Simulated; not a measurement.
# B2PLYP/STO-3G run of H2O3 (SMILES OOO)

Aim: the electronic atomisation energy of H2O3 at B2PLYP/STO-3G, from 3 runs. 

The calculation is run with an electronic-structure code.

27 further runs of the same task are left out: 2 that didn't finish, 25 set aside as unsound or not needed.

### Step 1. The structure to begin with

The species is H2O3 (5 atoms), meant as a singlet with charge 0. SMILES: `OOO`. The coordinates come from a PBE0-D4/def2-TZVP relaxation. This is a higher conformer, about 11 kJ/mol above the lowest found by a separate search.

Bond lengths: O1–O2 1.403 Å, O2–O3 1.403 Å, O1–H4 0.968 Å, O3–H5 0.968 Å. Angles: O1–O2–O3 108.0°, O2–O1–H4 102.8°, O2–O3–H5 102.8°.

### Step 2. A single-point energy at B2PLYP/STO-3G

File job.yaml:

```yaml
crystal:
  periodic: [false, false, false]
  atoms:
    - {symbol: O, position_ang: [-0.968320, -0.699970, -0.146130]}
    - {symbol: O, position_ang: [-0.133650, -0.043580, 0.770240]}
    - {symbol: O, position_ang: [1.173090, -0.066850, 0.261080]}
    - {symbol: H, position_ang: [-1.310410, 0.028200, -0.685190]}
    - {symbol: H, position_ang: [1.239280, 0.782200, -0.199990]}
basis:
  gaussian:
    orbitals: STO-3G
total_charge: 0
hamiltonian:
  xc: {name: B2PLYP}
correlation:
  frozen_orbitals: {H: 0, O: 1}
accuracy: high
```

Started as:

```bash
$ dft run job.yaml --threads 1 --pin off --max-ram 3480MiB --events-out events.jsonl --progress --plain --runs-dir runs
```

Log:

```text
Warning: RAYON_NUM_THREADS=1 ignored (pool sized by the plan → 1); use --threads N
Functional definition: B2PLYP
  name "B2PLYP"
  parameter a = 0.53
  parameter c = 0.27
  exchange = (1 - a)*b88_x + a*exact_x
  correlation = (1 - c)*lyp_c + c*(mp2_os + mp2_ss)
297 factors; integrals over basis functions are off by at most 4.4e-8 eV
mean field evaluation 1: about -6074.2231 eV, gradient 1.5e1 eV
mean field evaluation 2: about -6074.3093 eV, gradient 1.5e1 eV
mean field evaluation 4: about -6075.0633 eV, gradient 1.7e0 eV
mean field evaluation 8: about -6075.0711 eV, gradient 5.0e-3 eV
mean field evaluation 16: about -6075.0711 eV, gradient 8.6e-8 eV
mean field -6075.07105771 eV, -223.2547435397 hartree, gradient 1.9e-8 eV, S^2 0.000000; 0 other end points of the search recorded, 0 dependent functions left out
3 core orbitals not correlated: weight in the atoms' cores, before any rotation towards them, 1.000 or more for the frozen orbitals, at most 0.000 for the correlated occupied ones
reference -6075.07107189 eV, -223.2547440610 hartree; 10, 10 occupied and 4, 4 virtual orbitals, 297 factors
second order -4.29228281 eV of doubles, -0.00000000 eV of singles
Total energy: -6076.22998825 eV, -223.2973334516 hartree
```

It took 1.4 s on 1 thread of Arm Neoverse V1, shared host; peak memory 0.094 GiB.

### Step 3. The H atom

File in.yaml:

```yaml
crystal:
  periodic: [false, false, false]
  atoms:
    - {symbol: H, position_ang: [0.000000, 0.000000, 0.000000]}
basis:
  gaussian:
    orbitals: STO-3G
accuracy: high
magnetization:
  spin_polarized: true
  initial_magnetization: 1
correlation:
  frozen_orbitals: {H: 0}
hamiltonian:
  xc: {name: B2PLYP}
```

Run the same way, it converges to -0.46478 Eh (log not shown).

### Step 4. The O atom

File run.yaml:

```yaml
crystal:
  periodic: [false, false, false]
  atoms:
    - {symbol: O, position_ang: [0.000000, 0.000000, 0.000000]}
basis:
  gaussian: {orbitals: STO-3G}
magnetization: {spin_polarized: true, initial_magnetization: 2}
hamiltonian: {xc: {name: B2PLYP}}
correlation: {frozen_orbitals: {O: 1}}
accuracy: high
```

Run the same way, it converges to -73.96694 Eh (log not shown).

### Step 5. Summary of results

At B2PLYP/STO-3G, 3 core orbitals frozen:

| quantity | value |
| --- | --- |
| molecule: total energy | -223.29733 Eh |
| H atom: total energy | -0.46478 Eh |
| H atom: ⟨S²⟩ | 0.750 |
| O atom: total energy | -73.96694 Eh |
| O atom: ⟨S²⟩ | 2.000 |
| electronic atomisation energy | 12.707 eV |

Taking the molecule apart into free atoms costs 12.71 eV (1226 kJ/mol), before zero-point energy and without spin-orbit coupling. In a minimal basis such a difference can be off by several eV, whatever the method.
